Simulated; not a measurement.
# MgCd4Te: what a guessed cell relaxes into, part 2 of 2

Where does this trial cell of MgCd4Te go when cell and atoms are let free?

DFT PBE, scalar-relativistic, plane waves, PAW.

**4. Full relaxation**

The end of the coarse run is made exact in the group found at a tolerance of 0.06 Å and reduced to its primitive cell.

input.yaml reads:

```yaml
crystal:
  lattice:
    - [0.0, 4.2283852975, 4.2283852975]
    - [4.2283852975, 0.0, 4.2283852975]
    - [4.2283852975, 4.2283852975, 0.0]
  atoms:
    - { symbol: Mg, position: [0.0, 0.0, 0.0] }
    - { symbol: Cd, position: [0.6254159134, 0.6254159134, 0.1237522599] }
    - { symbol: Cd, position: [0.6254159134, 0.1237522599, 0.6254159134] }
    - { symbol: Cd, position: [0.1237522599, 0.6254159134, 0.6254159134] }
    - { symbol: Cd, position: [0.6254159134, 0.6254159134, 0.6254159134] }
    - { symbol: Te, position: [0.25, 0.25, 0.25] }
basis:
  ecutwfc: 420
kpoints:
  mp_grid: { grid: [8, 8, 8] }
hamiltonian:
  xc: pbe
scf:
  occupations: { method: gaussian, width: 0.1 }
output:
  forces: true
  stress: true
  eigenvalues: true
  write_density: true
  write_potential: true
  elf: true
  volumetric_format: npy
relax:
  adjacent_minimum: "off"
  f_tol: 0.01
  max_steps: 80
  cell: { stress_tol: 0.05 }
```

Launch:

```console
> dft run input.yaml --threads 1 --pin off --max-ram 2560MiB --backend cpu --events-out ev --progress --plain --runs-dir out
```

The log of the run, shortened:

```text
Warning: RAYON_NUM_THREADS=1 ignored (pool sized by the plan → 1); use --threads N
[...]
Pseudopotentials: kind: paw
Pseudopotential: Mg, paw, valence charge 10, recommended cutoff 420 eV (normal), Mg.paw
Pseudopotential: Cd, paw, valence charge 20, recommended cutoff 420 eV (normal), Cd.paw
Pseudopotential: Te, paw, valence charge 16, recommended cutoff 420 eV (normal), Te.paw
Functional definition: PBE
[...]
Crystal: 6 atoms, lattice volume = 151.201 Å³
Basis set: ecut = 420 eV, 2891 PW (Γ), exchange–correlation on 80×80×80 points (8 copies of the dense FFT grid, shifted against one another)
Bands: 64, of which v1, the nominal top of the filled ones, is band 53 counted from 1 (52 counted from 0)
Symmetry: 24 space group operations
Space group: F-43m (ITA 216), of the structure as read, at distance tolerance 5.3e-5 Å
k-points: 29 of 512 (time reversal used)
[...]
  P = ⅓ Tr σ = -0.0077 GPa (-0.077 kbar)
--- Band table (eV; the first three rows and the last of 29) ---
[...]
--- Relaxed structure (2 steps of the walk, 2 accepted, 1 SCFs on fresh bases) ---
  F+E_penalty+E_count = -41921.04480496 eV   max|allowed force component| = 7.299e-3 eV/Å   (the final SCF, on the basis selected at the relaxed cell)
  cell:  # Å, volume = 151.0687 Å³
    - [1.1719355675659856e-33, 4.227154721787996, 4.227154721787996]
    - [4.227154721787996, 2.7005471774346627e-33, 4.227154721787996]
    - [4.227154721787996, 4.227154721787996, 2.9553157790794424e-33]
  atoms:
    - { symbol: Mg, position: [-4.7008579077190727e-20, 4.2735107137529116e-21, 1.2820525678910122e-20] }
    - { symbol: Cd, position: [0.6256383564242798, 0.6256383564242798, 0.12308493072716065] }
    - { symbol: Cd, position: [0.6256383564242798, 0.12308493072716065, 0.6256383564242798] }
    - { symbol: Cd, position: [0.12308493072716065, 0.6256383564242798, 0.6256383564242798] }
    - { symbol: Cd, position: [0.6256383564242798, 0.6256383564242798, 0.6256383564242798] }
    - { symbol: Te, position: [0.25, 0.25, 0.25] }
```

Run time: 59 s. Hardware: 1 thread of Intel Xeon Platinum 8375C at 2.90GHz (Ice Lake), shared host; peak memory 0.58 GiB.

Relaxation path:

| step | energy from step 1 (eV/cell) | largest force component (eV/Å) | pressure (GPa) | volume (Å³) |
| --- | --- | --- | --- | --- |
| 1 | 0.0000 | 0.0159 | -0.04 | 151.20 |
| 2 | -0.0002 | 0.0073 | -0.01 | 151.07 |
| 3 | -0.0001 | 0.0073 | -0.01 | 151.07 |

Step 1 is the start. Step 3 repeats the geometry before it on a plane-wave basis chosen anew for that cell, so its energy need not be comparable with the rows above.

Lengths and angles in the start's conventional setting:

|  | before | after | change |
| --- | --- | --- | --- |
| a (Å) | 8.457 | 8.454 | 0.0 % |
| b (Å) | 8.457 | 8.454 | 0.0 % |
| c (Å) | 8.457 | 8.454 | 0.0 % |
| volume (Å³/atom) | 25.20 | 25.18 | -0.1 % |
| shortest distance (Å) | 2.980 | 2.974 | -0.2 % |
| space group (0.01 Å) | F-43m | F-43m | same |

The run keeps the 24 symmetry operations of the start, so it could not have lowered the symmetry.

Axes a, b and c in the maps are those of this run's conventional cell (a, b, c = 8.454, 8.454, 8.454 Å).

Density in a lattice plane of the grid's cell (edges 8.45 and 8.45 Å, at 0.126 of the third edge), which holds Cd.

Values in e/Å³, 12 rows by 12 columns:
```
0.07 0.07 0.08 0.10 0.10 0.10 0.34 8.77 9.06 0.38 0.08 0.08
0.06 0.08 0.18 0.29 0.18 0.10 0.33 9.06 9.30 0.40 0.11 0.08
0.11 0.10 0.29 0.51 0.29 0.10 0.11 0.38 0.40 0.20 0.40 0.38
0.33 0.10 0.18 0.29 0.18 0.08 0.06 0.08 0.11 0.40 9.30 9.06
0.34 0.10 0.10 0.10 0.08 0.07 0.07 0.08 0.08 0.38 9.06 8.77
0.18 0.34 0.33 0.11 0.06 0.07 0.09 0.07 0.06 0.11 0.33 0.34
0.34 8.77 9.06 0.38 0.08 0.08 0.07 0.07 0.08 0.10 0.10 0.10
0.33 9.06 9.30 0.40 0.11 0.08 0.06 0.08 0.18 0.29 0.18 0.10
0.11 0.38 0.40 0.20 0.40 0.38 0.11 0.10 0.29 0.51 0.29 0.10
0.06 0.08 0.11 0.40 9.30 9.06 0.33 0.10 0.18 0.29 0.18 0.08
0.07 0.08 0.08 0.38 9.06 8.77 0.34 0.10 0.10 0.10 0.08 0.07
0.09 0.07 0.06 0.11 0.33 0.34 0.18 0.34 0.33 0.11 0.06 0.07
```
Columns run along the first of these edges and rows up along the second, over one cell in 12 and 12 even steps from the bottom left corner. Atoms in the plane (fractional): Cd at (0.37, 0.13), Cd at (0.87, 0.63), Cd at (0.13, 0.37), Cd at (0.63, 0.87).

ELF in the same plane.

Values, 12 rows by 12 columns:
```
0.21 0.24 0.27 0.27 0.18 0.18 0.19 0.57 0.58 0.22 0.30 0.37
0.24 0.27 0.58 0.60 0.49 0.18 0.19 0.58 0.58 0.21 0.29 0.30
0.18 0.27 0.60 0.55 0.60 0.27 0.18 0.22 0.21 0.21 0.21 0.22
0.19 0.18 0.49 0.60 0.58 0.27 0.24 0.30 0.29 0.21 0.58 0.58
0.19 0.18 0.18 0.27 0.27 0.24 0.21 0.37 0.30 0.22 0.58 0.57
0.22 0.19 0.19 0.18 0.24 0.21 0.07 0.21 0.24 0.18 0.19 0.19
0.19 0.57 0.58 0.22 0.30 0.37 0.21 0.24 0.27 0.27 0.18 0.18
0.19 0.58 0.58 0.21 0.29 0.30 0.24 0.27 0.58 0.60 0.49 0.18
0.18 0.22 0.21 0.21 0.21 0.22 0.18 0.27 0.60 0.55 0.60 0.27
0.24 0.30 0.29 0.21 0.58 0.58 0.19 0.18 0.49 0.60 0.58 0.27
0.21 0.37 0.30 0.22 0.58 0.57 0.19 0.18 0.18 0.27 0.27 0.24
0.07 0.21 0.24 0.18 0.19 0.19 0.22 0.19 0.19 0.18 0.24 0.21
```
Columns run along the first of these edges and rows up along the second, over one cell in 12 and 12 even steps from the bottom left corner. Atoms in the plane (fractional): Cd at (0.37, 0.13), Cd at (0.87, 0.63), Cd at (0.13, 0.37), Cd at (0.63, 0.87).

Both are smooth fields of the valence electrons: close to the nuclei they are not physical.

The highest ELF values outside the cores: 0.63 beside Te, off the lines to its neighbours, 1.3 Å from Te.

**5. Changed: occupations.width 0.05, n_extra_bands 16, preconditioner local_kerker**

Changes to input.yaml since step 4:

```diff
@@ -19,11 +19,9 @@
 scf:
-  occupations: { method: gaussian, width: 0.1 }
+  occupations: { method: gaussian, width: 0.05 }
+  n_extra_bands: 16
+  mixing: { preconditioner: local_kerker }
 output:
   forces: true
+  eigenvalues: true
   stress: true
-  eigenvalues: true
-  write_density: true
-  write_potential: true
-  elf: true
-  volumetric_format: npy
 relax:
```

Launch:

```console
> dft run input.yaml --threads 1 --pin off --max-ram 2560MiB --backend cpu --events-out ev --progress --plain --runs-dir out
```

The log of the run, shortened:

```text
Warning: RAYON_NUM_THREADS=1 ignored (pool sized by the plan → 1); use --threads N
scf.n_extra_bands = 16 over 53 filled bands (N_el = 106.0): the run solves 69 bands
[...]
[... 5 set-up lines as earlier in the session ...]
[...]
Crystal: 6 atoms, lattice volume = 151.201 Å³
Basis set: ecut = 420 eV, 2891 PW (Γ), exchange–correlation on 80×80×80 points (8 copies of the dense FFT grid, shifted against one another)
Bands: 69, of which v1, the nominal top of the filled ones, is band 53 counted from 1 (52 counted from 0)
[... 2 set-up lines as earlier in the session ...]
[...]
  P = ⅓ Tr σ = -0.0076 GPa (-0.076 kbar)
--- Band table (eV; the first three rows and the last of 29) ---
[...]
--- Relaxed structure (2 steps of the walk, 2 accepted, 1 SCFs on fresh bases) ---
  F+E_penalty+E_count = -41921.03905730 eV   max|allowed force component| = 7.433e-3 eV/Å   (the final SCF, on the basis selected at the relaxed cell)
  cell:  # Å, volume = 151.0704 Å³
    - [1.1209818472370297e-33, 4.227170335159909, 4.227170335159909]
    - [4.227170335159909, 1.630519050526589e-33, 4.227170335159909]
    - [4.227170335159909, 4.227170335159909, 1.7324264911845008e-33]
  atoms:
    - { symbol: Mg, position: [4.273510713752971e-21, 4.273510713752807e-21, 4.273510713752772e-21] }
    - { symbol: Cd, position: [0.6256434999626271, 0.6256434999626271, 0.12306950011211881] }
    - { symbol: Cd, position: [0.6256434999626271, 0.12306950011211881, 0.625643499962627] }
    - { symbol: Cd, position: [0.12306950011211881, 0.6256434999626271, 0.625643499962627] }
    - { symbol: Cd, position: [0.6256434999626271, 0.6256434999626271, 0.6256434999626271] }
    - { symbol: Te, position: [0.25, 0.25, 0.25] }
```

It took 58 s on 1 thread of Intel Xeon Platinum 8375C at 2.90GHz (Ice Lake), shared host; peak memory 0.6 GiB.

| run | ending | energy change | pressure (GPa) | gap (eV) | force (eV/Å) | cycles | time |
| --- | --- | --- | --- | --- | --- | --- | --- |
| step 4 | converged | 0 | 0.0 | 0.00 | 0.01 | - | 59 s |
| variant | converged | 0.0 meV/atom (σ→0) | 0.0 | 0.00 | 0.01 | - | 58 s |

Changing the smearing, band count and mixing leaves the energy as it was (0.0 meV/atom).

**6. Results**

What follows sums up all 2 parts. Changes of volume or cell count from the first structure of part 1.

```
                              quantity                                                                      value
symmetry at the end (tolerance 0.05 Å)                                                space group F-43m (No. 216)
                     conventional cell  a = 8.454 Å, b = 8.454 Å, c = 8.454 Å, α = 90.00°, β = 90.00°, γ = 90.00°
                                volume                                                              25.18 Å³/atom
              energy over the elements                                                              +0.09 eV/atom
                       gap on the mesh                                                               none (metal)
```

**Reading.** The space group F-43m (No. 216) is kept, and the volume per atom grows by 11.5 % from the first guess. The formation energy is positive, so the separate elements lie lower. No finished test with a distortion of lower symmetry is shown, so the end may be a saddle point. The runs treat Te without spin-orbit coupling.
